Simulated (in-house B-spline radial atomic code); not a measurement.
# Lr⁴⁺: excited configurations

Aim: the energies of several excited configurations of Lr⁴⁺ above a reference configuration, each from its own self-consistent run.

Method: scalar-relativistic (spin-free one-electron X2C) HSE06, spin-polarised, spherical density, exact exchange averaged over the configuration, Fermi nucleus, basis-set limit. Code: in-house B-spline radial atomic code version 1.

**1. Starting point**

| Quantity | Value |
| --- | --- |
| element | lawrencium (Z = 103) |
| charge | +4 |
| electrons | 99 |
| configuration | [Rn] 5f13 |
| Hamiltonian | scalar-relativistic (X2C) |
| nucleus | Fermi, rms radius 5.947 fm |

Outer shells as boxes (Hund's rule):

[Rn] 5f13
```
[Rn] core
5f [↑↓][↑↓][↑↓][↑↓][↑↓][↑↓][↑ ]
```

Where spins are not typed, each open shell is filled with up spins first.

Settings of the run:

```ini
Z = 103
electrons = 99.0
configuration = [Rn] 5f13
hamiltonian = x2c
method = hse06
spin_polarised = True
nucleus = fermi
rms_radius = 5.946506266393366
mass_number = 266
atomic_mass = 266.119874
speed_of_light = 137.035999084
exact_exchange = averaged over the configuration
```

The reference is known from an earlier run: -37550.973278 hartree in all. Up to eight levels, counted from the top:

```tsv
orbital	occupation	energy (eV)	<r> (bohr)
5d up	5	-208.37	0.7024
5d down	5	-207.29	0.7021
6s up	1	-115.97	1.164
6s down	1	-115.32	1.166
6p up	3	-72.910	1.433
6p down	3	-72.477	1.437
5f up	7	-57.541	0.9485
5f down	6	-56.774	0.9512
```

**2. Run with [Rn] 5f12 7f1**

Settings: those of step 1 with these lines changed.

```diff
@@ -2,3 +2,3 @@
 electrons = 99.0
-configuration = [Rn] 5f13
+configuration = [Rn] 5f12 7f1
 hamiltonian = x2c
```

Launch:

```sh
> python run_scf.py task.json out
```

The settings of every run stand in task.json; they run in order.

Main fields of the result record, rounded:

```text
{
  "status": "converged",
  "iterations": 11,
  "energy [hartree]": {"total": -37549.1678956, "kinetic": 49491.6166728, "nuclear": -100055.779637, "coulomb": 13617.1574461, "exact_exchange": -146.27956331, "xc": -455.882813737},
  "orbitals [hartree, bohr; first row names the columns]": [
    ["name", "occ", "eps", "<r>"],
    ["1s up", 1.0, -5632.0661, 0.010411],
    ["1s down", 1.0, -5632.0661, 0.010411],
    ["2s up", 1.0, -1104.7981, 0.04673],
    ["2s down", 1.0, -1104.7976, 0.04673],
    ["2p up", 3.0, -886.51246, 0.045279],
    ["2p down", 3.0, -886.51185, 0.045279],
    ["3s up", 1.0, -291.2331, 0.12325],
    ["3s down", 1.0, -291.21654, 0.12325],
    ["3p up", 3.0, -231.76504, 0.12955],
    ["3p down", 3.0, -231.74648, 0.12954],
    ["3d up", 5.0, -184.42739, 0.12005],
    ["3d down", 5.0, -184.41015, 0.12004],
    ["4s up", 1.0, -80.969086, 0.26556],
    ["4s down", 1.0, -80.959252, 0.26557],
    ["4p up", 3.0, -61.459688, 0.28941],
    ["4p down", 3.0, -61.451577, 0.2894],
    ["4d up", 5.0, -43.579485, 0.30099],
    ["4d down", 5.0, -43.569955, 0.30096],
    ["5s up", 1.0, -20.802373, 0.53707],
    ["5s down", 1.0, -20.752245, 0.53662],
    ["5p up", 3.0, -14.434497, 0.60706],
    ["5p down", 3.0, -14.369578, 0.6065],
    ["4f up", 7.0, -26.540387, 0.28978],
    ["4f down", 7.0, -26.521113, 0.28984],
    ["5d up", 5.0, -8.2186844, 0.70021],
    ["5d down", 5.0, -8.1358541, 0.69975],
    ["6s up", 1.0, -4.7305787, 1.1481],
    ["6s down", 1.0, -4.6819678, 1.1514],
    ["6p up", 3.0, -3.0886098, 1.3957],
    ["6p down", 3.0, -3.0542143, 1.4014],
    ["5f up", 7.0, -2.6312984, 0.92294],
    ["5f down", 5.0, -2.5720518, 0.92697],
    ["7f up", 1.0, -0.46815944, 6.2364]
  ],
  "sum_r [bohr^k]": {"-1": 1039.264, "1": 51.68169, "2": 84.1474},
  "energy_minus_base [hartree]": 1.80538239
}
```

Run time: 3.9 s. Hardware: 1 thread, shared host.

energy_minus_base is the energy less that of the reference run.

Radial density 4πr²n(r) and radial functions P(r) = rR(r):

```tsv
r (bohr)	4πr²n	5f down	7f up
0.00180	112.3	0.0000	0.0000
0.00295	149.6	0.0000	0.0000
0.00484	171.9	0.0000	0.0000
0.00795	160.5	0.0001	0.0000
0.0130	134.1	0.0008	0.0001
0.0214	162.3	0.0045	0.0007
0.0351	210.5	0.0218	0.0035
0.0575	166.3	0.0895	0.0144
0.0944	203.4	0.2802	0.0450
0.155	142.1	0.5641	0.0900
0.254	154.9	0.4896	0.0751
0.416	63.44	-0.3625	-0.0646
0.683	50.92	-1.1153	-0.1626
1.12	20.88	-0.8599	-0.0186
1.84	4.194	-0.2992	0.2594
3.02	0.1603	-0.0394	0.2744
4.95	0.09010	-0.0010	-0.3001
8.11	0.1393	0.0000	-0.3732
13.3	0.0007440	0.0000	-0.0273
21.8	8.706e-10	0.0000	0.0000
```

On the record's full grid the radial density has clear maxima near r = 0.0048, 0.035, 0.094, 0.25, 6.3 bohr.

**3. Run with [Xe] 4f13 5d10 5f13 6s2 6p6 7p1**

Settings: those of step 2 with these lines changed.

```diff
@@ -2,3 +2,3 @@
 electrons = 99.0
-configuration = [Rn] 5f12 7f1
+configuration = [Xe] 4f13 5d10 5f13 6s2 6p6 7p1
 hamiltonian = x2c
```

Result record:

```text
{
  "status": "converged",
  "iterations": 15,
  "energy [hartree]": {"total": -37525.7719448, "kinetic": 49472.2192844, "nuclear": -99962.9996721, "coulomb": 13565.3248503, "exact_exchange": -145.512762526, "xc": -454.803644866},
  "orbitals [hartree, bohr; first row names the columns]": [
    ["name", "occ", "eps", "<r>"],
    ["1s up", 1.0, -5632.9909, 0.010411],
    ["1s down", 1.0, -5632.9903, 0.010411],
    ["2s up", 1.0, -1105.7961, 0.046732],
    ["2s down", 1.0, -1105.7929, 0.046731],
    ["2p up", 3.0, -887.50794, 0.045282],
    ["2p down", 3.0, -887.50437, 0.045281],
    ["3s up", 1.0, -292.3296, 0.12325],
    ["3s down", 1.0, -292.25909, 0.12323],
    ["3p up", 3.0, -232.85897, 0.12954],
    ["3p down", 3.0, -232.7772, 0.12952],
    ["3d up", 5.0, -185.51935, 0.12004],
    ["3d down", 5.0, -185.44312, 0.12001],
    ["4s up", 1.0, -81.805478, 0.26496],
    ["4s down", 1.0, -81.701009, 0.26501],
    ["4p up", 3.0, -62.219239, 0.28848],
    ["4p down", 3.0, -62.119908, 0.28855],
    ["4d up", 5.0, -44.304842, 0.29954],
    ["4d down", 5.0, -44.195561, 0.29966],
    ["5s up", 1.0, -20.971402, 0.53332],
    ["5s down", 1.0, -20.919094, 0.53342],
    ["5p up", 3.0, -14.516461, 0.60202],
    ["5p down", 3.0, -14.464629, 0.60211],
    ["4f up", 7.0, -27.329161, 0.28742],
    ["4f down", 6.0, -26.235993, 0.28451],
    ["5d up", 5.0, -8.2274081, 0.69235],
    ["5d down", 5.0, -8.1712692, 0.69262],
    ["5f up", 7.0, -2.5601452, 0.90362],
    ["5f down", 6.0, -3.513184, 0.90961],
    ["6s up", 1.0, -4.6094652, 1.1423],
    ["6s down", 1.0, -4.5765698, 1.1447],
    ["6p up", 3.0, -2.9592993, 1.3926],
    ["6p down", 3.0, -2.9347891, 1.3949],
    ["7p up", 1.0, -1.0855467, 3.1465]
  ],
  "sum_r [bohr^k]": {"-1": 1038.369, "1": 48.7688, "2": 51.32149},
  "energy_minus_base [hartree]": 25.2013332
}
```

Run time: 5.3 s. Hardware: 1 thread, shared host.

**4. Run with [Xe] 4f13 5d10 5f14 6s2 6p6**

Settings: those of step 3 with these lines changed.

```diff
@@ -2,3 +2,3 @@
 electrons = 99.0
-configuration = [Xe] 4f13 5d10 5f13 6s2 6p6 7p1
+configuration = [Xe] 4f13 5d10 5f14 6s2 6p6
 hamiltonian = x2c
```

Result record:

```text
{
  "status": "converged",
  "iterations": 10,
  "energy [hartree]": {"total": -37526.9856034, "kinetic": 49472.3811894, "nuclear": -100004.058223, "coulomb": 13605.8317684, "exact_exchange": -145.804655025, "xc": -455.335683208},
  "orbitals [hartree, bohr; first row names the columns]": [
    ["name", "occ", "eps", "<r>"],
    ["1s up", 1.0, -5632.586, 0.010411],
    ["1s down", 1.0, -5632.586, 0.010411],
    ["2s up", 1.0, -1105.3735, 0.046731],
    ["2s down", 1.0, -1105.371, 0.046731],
    ["2p up", 3.0, -887.08583, 0.045281],
    ["2p down", 3.0, -887.08308, 0.045281],
    ["3s up", 1.0, -291.88644, 0.12325],
    ["3s down", 1.0, -291.82489, 0.12323],
    ["3p up", 3.0, -232.41535, 0.12954],
    ["3p down", 3.0, -232.34365, 0.12952],
    ["3d up", 5.0, -185.07665, 0.12004],
    ["3d down", 5.0, -185.00965, 0.12001],
    ["4s up", 1.0, -81.367448, 0.26498],
    ["4s down", 1.0, -81.268659, 0.26501],
    ["4p up", 3.0, -61.782675, 0.28849],
    ["4p down", 3.0, -61.688205, 0.28856],
    ["4d up", 5.0, -43.868512, 0.29954],
    ["4d down", 5.0, -43.764679, 0.29968],
    ["5s up", 1.0, -20.532601, 0.53352],
    ["5s down", 1.0, -20.507107, 0.53382],
    ["5p up", 3.0, -14.082569, 0.60259],
    ["5p down", 3.0, -14.064595, 0.60295],
    ["4f up", 7.0, -26.889122, 0.28746],
    ["4f down", 6.0, -26.796327, 0.2881],
    ["5d up", 5.0, -7.8052411, 0.69436],
    ["5d down", 5.0, -7.7916514, 0.69492],
    ["5f up", 7.0, -2.179226, 0.92601],
    ["5f down", 7.0, -2.1695075, 0.92789],
    ["6s up", 1.0, -4.276525, 1.1575],
    ["6s down", 1.0, -4.2726285, 1.1582],
    ["6p up", 3.0, -2.683968, 1.4263],
    ["6p down", 3.0, -2.6820439, 1.4272]
  ],
  "sum_r [bohr^k]": {"-1": 1038.767, "1": 47.09172, "2": 42.91278},
  "energy_minus_base [hartree]": 23.9876746
}
```

It took 2.9 s on 1 thread, shared host.

**5. [Xe] 4f13 5d10 5f13 6s2 6p6 7f1**

Settings: those of step 4 with these lines changed.

```diff
@@ -2,3 +2,3 @@
 electrons = 99.0
-configuration = [Xe] 4f13 5d10 5f14 6s2 6p6
+configuration = [Xe] 4f13 5d10 5f13 6s2 6p6 7f1
 hamiltonian = x2c
```

Result record:

```text
{
  "status": "converged",
  "iterations": 15,
  "energy [hartree]": {"total": -37525.1083045, "kinetic": 49471.423232, "nuclear": -99947.0538499, "coulomb": 13550.7488826, "exact_exchange": -145.50587657, "xc": -454.720692732},
  "orbitals [hartree, bohr; first row names the columns]": [
    ["name", "occ", "eps", "<r>"],
    ["1s up", 1.0, -5633.1449, 0.010411],
    ["1s down", 1.0, -5633.1449, 0.010411],
    ["2s up", 1.0, -1105.9472, 0.046732],
    ["2s down", 1.0, -1105.9444, 0.046731],
    ["2p up", 3.0, -887.65905, 0.045282],
    ["2p down", 3.0, -887.65597, 0.045281],
    ["3s up", 1.0, -292.47837, 0.12325],
    ["3s down", 1.0, -292.40801, 0.12323],
    ["3p up", 3.0, -233.00768, 0.12954],
    ["3p down", 3.0, -232.92611, 0.12952],
    ["3d up", 5.0, -185.66821, 0.12004],
    ["3d down", 5.0, -185.59205, 0.12001],
    ["4s up", 1.0, -81.953633, 0.26496],
    ["4s down", 1.0, -81.849697, 0.26501],
    ["4p up", 3.0, -62.367325, 0.28848],
    ["4p down", 3.0, -62.268581, 0.28855],
    ["4d up", 5.0, -44.453045, 0.29953],
    ["4d down", 5.0, -44.344168, 0.29966],
    ["5s up", 1.0, -21.118665, 0.53334],
    ["5s down", 1.0, -21.067161, 0.53341],
    ["5p up", 3.0, -14.663913, 0.60202],
    ["5p down", 3.0, -14.612662, 0.60211],
    ["4f up", 7.0, -27.477394, 0.28742],
    ["4f down", 6.0, -26.382706, 0.28448],
    ["5d up", 5.0, -8.3749913, 0.69226],
    ["5d down", 5.0, -8.3193287, 0.6926],
    ["5f up", 7.0, -2.706127, 0.90228],
    ["5f down", 6.0, -3.6621213, 0.90872],
    ["6s up", 1.0, -4.7511968, 1.1417],
    ["6s down", 1.0, -4.7230134, 1.1439],
    ["6p up", 3.0, -3.0977597, 1.3888],
    ["6p down", 3.0, -3.0778224, 1.3919],
    ["7f up", 1.0, -0.46948218, 6.2087]
  ],
  "sum_r [bohr^k]": {"-1": 1038.214, "1": 51.79389, "2": 83.71782},
  "energy_minus_base [hartree]": 25.8649735
}
```

Wall time 5.2 s (1 thread, shared host).

**6. Configuration [Xe] 4f13 5d10 5f13 6s2 6p6 7s1**

Settings: those of step 5 with these lines changed.

```diff
@@ -2,3 +2,3 @@
 electrons = 99.0
-configuration = [Xe] 4f13 5d10 5f13 6s2 6p6 7f1
+configuration = [Xe] 4f13 5d10 5f13 6s2 6p6 7s1
 hamiltonian = x2c
```

Result record:

```text
{
  "status": "converged",
  "iterations": 15,
  "energy [hartree]": {"total": -37526.1388226, "kinetic": 49473.1768649, "nuclear": -99970.3242911, "coulomb": 13571.4153607, "exact_exchange": -145.546677527, "xc": -454.860079624},
  "orbitals [hartree, bohr; first row names the columns]": [
    ["name", "occ", "eps", "<r>"],
    ["1s up", 1.0, -5632.9277, 0.010411],
    ["1s down", 1.0, -5632.9259, 0.010411],
    ["2s up", 1.0, -1105.7344, 0.046732],
    ["2s down", 1.0, -1105.7306, 0.046731],
    ["2p up", 3.0, -887.44591, 0.045282],
    ["2p down", 3.0, -887.44237, 0.045281],
    ["3s up", 1.0, -292.26824, 0.12325],
    ["3s down", 1.0, -292.19717, 0.12323],
    ["3p up", 3.0, -232.79712, 0.12954],
    ["3p down", 3.0, -232.71535, 0.12952],
    ["3d up", 5.0, -185.45755, 0.12004],
    ["3d down", 5.0, -185.38127, 0.12001],
    ["4s up", 1.0, -81.744212, 0.26496],
    ["4s down", 1.0, -81.639004, 0.26501],
    ["4p up", 3.0, -62.157404, 0.28848],
    ["4p down", 3.0, -62.057916, 0.28855],
    ["4d up", 5.0, -44.243107, 0.29954],
    ["4d down", 5.0, -44.133583, 0.29966],
    ["5s up", 1.0, -20.910556, 0.53331],
    ["5s down", 1.0, -20.857294, 0.53342],
    ["5p up", 3.0, -14.454839, 0.60207],
    ["5p down", 3.0, -14.402848, 0.60211],
    ["4f up", 7.0, -27.267399, 0.28742],
    ["4f down", 6.0, -26.175028, 0.28453],
    ["5d up", 5.0, -8.1662524, 0.69237],
    ["5d down", 5.0, -8.1095656, 0.69263],
    ["5f up", 7.0, -2.499682, 0.90475],
    ["5f down", 6.0, -3.450997, 0.91014],
    ["6s up", 1.0, -4.5512102, 1.1425],
    ["6s down", 1.0, -4.5156946, 1.1451],
    ["6p up", 3.0, -2.9039961, 1.3997],
    ["6p down", 3.0, -2.8756692, 1.3971],
    ["7s up", 1.0, -1.427943, 2.5562]
  ],
  "sum_r [bohr^k]": {"-1": 1038.444, "1": 48.21852, "2": 47.74547},
  "energy_minus_base [hartree]": 24.8344554
}
```

Wall time 5.2 s (1 thread, shared host).

**7. Run with [Rn] 5f12 6f1**

Settings: those of step 6 with these lines changed.

```diff
@@ -2,3 +2,3 @@
 electrons = 99.0
-configuration = [Xe] 4f13 5d10 5f13 6s2 6p6 7s1
+configuration = [Rn] 5f12 6f1
 hamiltonian = x2c
```

Result record:

```text
{
  "status": "converged",
  "iterations": 11,
  "energy [hartree]": {"total": -37549.4447313, "kinetic": 49491.8713965, "nuclear": -100067.287183, "coulomb": 13628.1833785, "exact_exchange": -146.281119378, "xc": -455.931204364},
  "orbitals [hartree, bohr; first row names the columns]": [
    ["name", "occ", "eps", "<r>"],
    ["1s up", 1.0, -5631.9542, 0.010411],
    ["1s down", 1.0, -5631.9543, 0.010411],
    ["2s up", 1.0, -1104.6859, 0.04673],
    ["2s down", 1.0, -1104.6854, 0.04673],
    ["2p up", 3.0, -886.40023, 0.045279],
    ["2p down", 3.0, -886.39963, 0.045279],
    ["3s up", 1.0, -291.12059, 0.12325],
    ["3s down", 1.0, -291.10393, 0.12325],
    ["3p up", 3.0, -231.65254, 0.12955],
    ["3p down", 3.0, -231.63386, 0.12954],
    ["3d up", 5.0, -184.3149, 0.12005],
    ["3d down", 5.0, -184.29754, 0.12004],
    ["4s up", 1.0, -80.856679, 0.26556],
    ["4s down", 1.0, -80.846801, 0.26557],
    ["4p up", 3.0, -61.347306, 0.28941],
    ["4p down", 3.0, -61.339163, 0.2894],
    ["4d up", 5.0, -43.46713, 0.30099],
    ["4d down", 5.0, -43.457549, 0.30096],
    ["5s up", 1.0, -20.690382, 0.53708],
    ["5s down", 1.0, -20.639965, 0.53662],
    ["5p up", 3.0, -14.322692, 0.60707],
    ["5p down", 3.0, -14.257413, 0.60651],
    ["4f up", 7.0, -26.428037, 0.28978],
    ["4f down", 7.0, -26.408638, 0.28984],
    ["5d up", 5.0, -8.107106, 0.70023],
    ["5d down", 5.0, -8.0238777, 0.69977],
    ["6s up", 1.0, -4.61968, 1.1485],
    ["6s down", 1.0, -4.5707669, 1.1515],
    ["6p up", 3.0, -2.9798543, 1.3983],
    ["6p down", 3.0, -2.9437051, 1.4025],
    ["5f up", 7.0, -2.520348, 0.9236],
    ["5f down", 5.0, -2.4605155, 0.92732],
    ["6f up", 1.0, -0.70604256, 3.5744]
  ],
  "sum_r [bohr^k]": {"-1": 1039.376, "1": 49.03788, "2": 54.65954},
  "energy_minus_base [hartree]": 1.52854665
}
```

It took 3.6 s on 1 thread, shared host.

**8. Energies above the reference**

| net move | configuration | 2|M_S|+1 | energy above the reference (eV) | largest <r> (bohr) |
| --- | --- | --- | --- | --- |
| 5f → 6f | [Rn] 5f12 6f1 | 4 | 41.594 | 3.57 |
| 5f → 7f | [Rn] 5f12 7f1 | 4 | 49.127 | 6.24 |
| 4f → 5f | [Xe] 4f13 5d10 5f14 6s2 6p6 | 2 | 652.74 | 1.43 |
| 4f → 7s | [Xe] 4f13 5d10 5f13 6s2 6p6 7s1 | 4 | 675.78 | 2.56 |
| 4f → 7p | [Xe] 4f13 5d10 5f13 6s2 6p6 7p1 | 4 | 685.76 | 3.15 |
| 4f → 7f | [Xe] 4f13 5d10 5f13 6s2 6p6 7f1 | 4 | 703.82 | 6.21 |

The energies run from 41.594 eV (5f → 6f) to 703.82 eV (4f → 7f). 4 of them lie more than 60 % above minus the reference's highest level (56.774 eV), in the range where a state can decay by emitting an electron. Two partly filled shells share a symmetry and can mix in the average, which may lower the energy, for: 4f → 7s; 4f → 7p; 4f → 7f. The reference has 2|M_S|+1 = 2; 5 of the configurations differ from it in spin. These are spherical averages at the typed spins, not spectroscopic levels.
